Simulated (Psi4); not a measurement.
# C3H2F4 (2,3,3,3-tetrafluoropropene) at CAM-B3LYP/def2-TZVP (density fitting, sweep point 5)

What is the vertical singlet–triplet gap of C3H2F4 (2,3,3,3-tetrafluoropropene) at CAM-B3LYP/def2-TZVP (density fitting, sweep point 5)? 

The calculation is run with Psi4 1.11.

4 further runs of the same task are left out: 4 set aside as unsound or not needed. Runs told in other sessions of the task aren't counted.

### Step 1. The molecule

The species is C3H2F4 (9 atoms), meant as a singlet with charge 0. SMILES: `C=C(F)C(F)(F)F`. The coordinates come from a PBE0-D4/def2-TZVP relaxation.

Bond lengths: C1–C2 1.315 Å, C2–F3 1.331 Å, C2–C4 1.505 Å, C4–F5 1.335 Å, C4–F6 1.332 Å, C4–F7 1.335 Å, C1–H8 1.082 Å, C1–H9 1.079 Å. Some angles: C1–C2–F3 123.0°, C1–C2–C4 125.9°, F3–C2–C4 111.1°, C2–C4–F5 110.9°, C2–C4–F6 111.2°, C2–C4–F7 110.9°, F5–C4–F6 108.1°, F5–C4–F7 107.4°, F6–C4–F7 108.1°, C2–C1–H8 120.5°.

### Step 2. The energy at CAM-B3LYP/def2-TZVP (density fitting, sweep point 5)

Input file c3h2f4.in:

```
memory 1.6 GB

molecule system {
  0 1
  C      0.141300    -0.942200     1.073600
  C     -0.034700    -0.525700    -0.161700
  F     -0.225800    -1.353100    -1.186000
  C     -0.050500     0.909300    -0.615200
  F     -1.218900     1.216800    -1.184200
  F      0.143300     1.739700     0.407600
  F      0.905600     1.134000    -1.519800
  H      0.136100    -1.999400     1.302000
  H      0.292200    -0.225700     1.866800
  symmetry c1
}

set basis def2-TZVP
set reference rks
set puream true
set scf_type df
set dft_radial_points 75
set dft_spherical_points 302

energy_value = energy('cam-b3lyp')
print_variables()
```

The run is started by

```bash
psi4 -n 1 c3h2f4.in c3h2f4.out
```

c3h2f4.out:

```text
[...]
  Running in c1 symmetry.
[...]
  Nuclear repulsion =  334.196036309598981
[...]
  Multiplicity = 1
[...]
  Nalpha       = 28
  Nbeta        = 28
[...]
    Number of basis functions: 229
[...]
   @DF-RKS iter   1:  -514.73815064077519   -2.83085e-01   3.27348e-03 ADIIS/DIIS
[...]
   @DF-RKS iter   9:  -514.95064838756934   -3.80707e-08   1.83252e-07 DIIS
[...]
    Orbital Energies [Eh]
    ---------------------
    Doubly Occupied:
       1A    -24.809214     2A    -24.803019     3A    -24.802957
       4A    -24.797813     5A    -10.521085     6A    -10.370730
       7A    -10.279851     8A     -1.422906     9A     -1.346110
      10A     -1.330259    11A     -1.325982    12A     -0.913281
      13A     -0.817724    14A     -0.735166    15A     -0.693642
      16A     -0.690202    17A     -0.673171    18A     -0.591105
      19A     -0.581780    20A     -0.565600    21A     -0.558403
      22A     -0.554124    23A     -0.532553    24A     -0.520905
      25A     -0.502419    26A     -0.500508    27A     -0.462016
      28A     -0.366502
[...]
  @DF-RKS Final Energy:  -514.95064838756934
   => Energetics <=
    Nuclear Repulsion Energy =            334.1960363095989806
    One-Electron Energy =               -1376.2385989434110343
    Two-Electron Energy =                 570.6410822144533768
    DFT Exchange-Correlation Energy =     -43.5491679682107460
    Empirical Dispersion Energy =           0.0000000000000000
    VV10 Nonlocal Energy =                  0.0000000000000000
    Total Energy =                       -514.9506483875693448
[...]
 Multipole Moments:
 ------------------------------------------------------------------------------------
     Multipole            Electronic (a.u.)      Nuclear  (a.u.)        Total (a.u.)
 ------------------------------------------------------------------------------------
 L = 1.  Multiply by 2.5417464519 to convert [e a0] to [Debye]
 Dipole X            :         -0.5666129            0.6680802            0.1014673
 Dipole Y            :          3.5409595           -3.9512591           -0.4102996
 Dipole Z            :         -4.5157603            5.2665629            0.7508026
 Magnitude           :                                                    0.8615950
[...]
```

Wall time 29 s (1 thread of Intel Xeon at 2.60GHz (Ice Lake), shared host); peak memory 1.3 GiB.

### Step 3. The triplet, same level

Input file calc.in:

```
memory 1.6 GB

molecule mol {
  0 3
  C      0.141300    -0.942200     1.073600
  C     -0.034700    -0.525700    -0.161700
  F     -0.225800    -1.353100    -1.186000
  C     -0.050500     0.909300    -0.615200
  F     -1.218900     1.216800    -1.184200
  F      0.143300     1.739700     0.407600
  F      0.905600     1.134000    -1.519800
  H      0.136100    -1.999400     1.302000
  H      0.292200    -0.225700     1.866800
  symmetry c1
}

set reference uks
set puream true
set scf_type df
set dft_radial_points 75
set dft_spherical_points 302
set maxiter 100

result, w = energy("cam-b3lyp/def2-TZVP", return_wfn=True)
print_variables()
```

The run is started by

```bash
psi4 calc.in calc.out -n 1
```

calc.out:

```text
[...]
  Running in c1 symmetry.
[...]
  Nuclear repulsion =  334.196036309598981
[...]
  Multiplicity = 3
[...]
  Nalpha       = 29
  Nbeta        = 27
[...]
    Number of basis functions: 229
[...]
   @DF-UKS iter   1:  -514.58420288885259   -1.29137e-01   3.11023e-03 DIIS/ADIIS
[...]
   @DF-UKS iter   9:  -514.78858090490712   -5.69631e-07   7.57034e-07 DIIS
[...]
   @S^2 Observed:                2.006629952E+00
[...]
    Orbital Energies [Eh]
    ---------------------
    Alpha Occupied:
       1A    -24.816199     2A    -24.806460     3A    -24.794594
       4A    -24.794525     5A    -10.511575     6A    -10.360043
       7A    -10.287279     8A     -1.417591     9A     -1.359852
      10A     -1.326770    11A     -1.319370    12A     -0.941960
      13A     -0.823018    14A     -0.737802    15A     -0.692190
      16A     -0.687597    17A     -0.679891    18A     -0.607856
      19A     -0.604094    20A     -0.565368    21A     -0.558317
      22A     -0.557292    23A     -0.533513    24A     -0.517319
      25A     -0.505791    26A     -0.497276    27A     -0.465178
      28A     -0.437018    29A     -0.205475
    Alpha Virtual:
[...]
  @DF-UKS Final Energy:  -514.78858090490712
   => Energetics <=
    Nuclear Repulsion Energy =            334.1960363095989806
    One-Electron Energy =               -1376.0904843877201529
    Two-Electron Energy =                 570.6947882596971340
    DFT Exchange-Correlation Energy =     -43.5889210864832179
    Empirical Dispersion Energy =           0.0000000000000000
    VV10 Nonlocal Energy =                  0.0000000000000000
    Total Energy =                       -514.7885809049071213
  UHF NO Occupations:
  HONO-2 :   27  A 1.9986252
  HONO-1 :   28  A 1.0000000
[...]
 Multipole Moments:
 ------------------------------------------------------------------------------------
     Multipole            Electronic (a.u.)      Nuclear  (a.u.)        Total (a.u.)
 ------------------------------------------------------------------------------------
 L = 1.  Multiply by 2.5417464519 to convert [e a0] to [Debye]
 Dipole X            :         -0.5774348            0.6680802            0.0906454
 Dipole Y            :          3.4280999           -3.9512591           -0.5231592
 Dipole Z            :         -4.5578637            5.2665629            0.7086992
 Magnitude           :                                                    0.8855319
[...]
```

Run time: 48 s. Hardware: 1 thread of Intel Xeon at 2.60GHz (Ice Lake), shared host; peak memory 1.4 GiB.

### Step 4. What came out

Level: CAM-B3LYP/def2-TZVP (density fitting, sweep point 5).

| quantity | value |
| --- | --- |
| singlet: total energy | -514.95065 Eh |
| singlet: dipole moment | 2.19 D |
| singlet: HOMO energy | -9.97 eV |
| singlet: LUMO energy | 0.42 eV |
| singlet: HOMO–LUMO gap | 10.39 eV |
| triplet: total energy | -514.78858 Eh |
| triplet: dipole moment | 2.25 D |
| triplet: HOMO energy (highest over α and β) | -5.59 eV |
| triplet: LUMO energy (lowest over α and β) | -3.94 eV |
| triplet: ⟨S²⟩ | 2.007 |
| vertical energy of the triplet above the singlet | 4.410 eV |

At this shape the triplet lies 4.41 eV (102 kcal/mol) above the singlet.
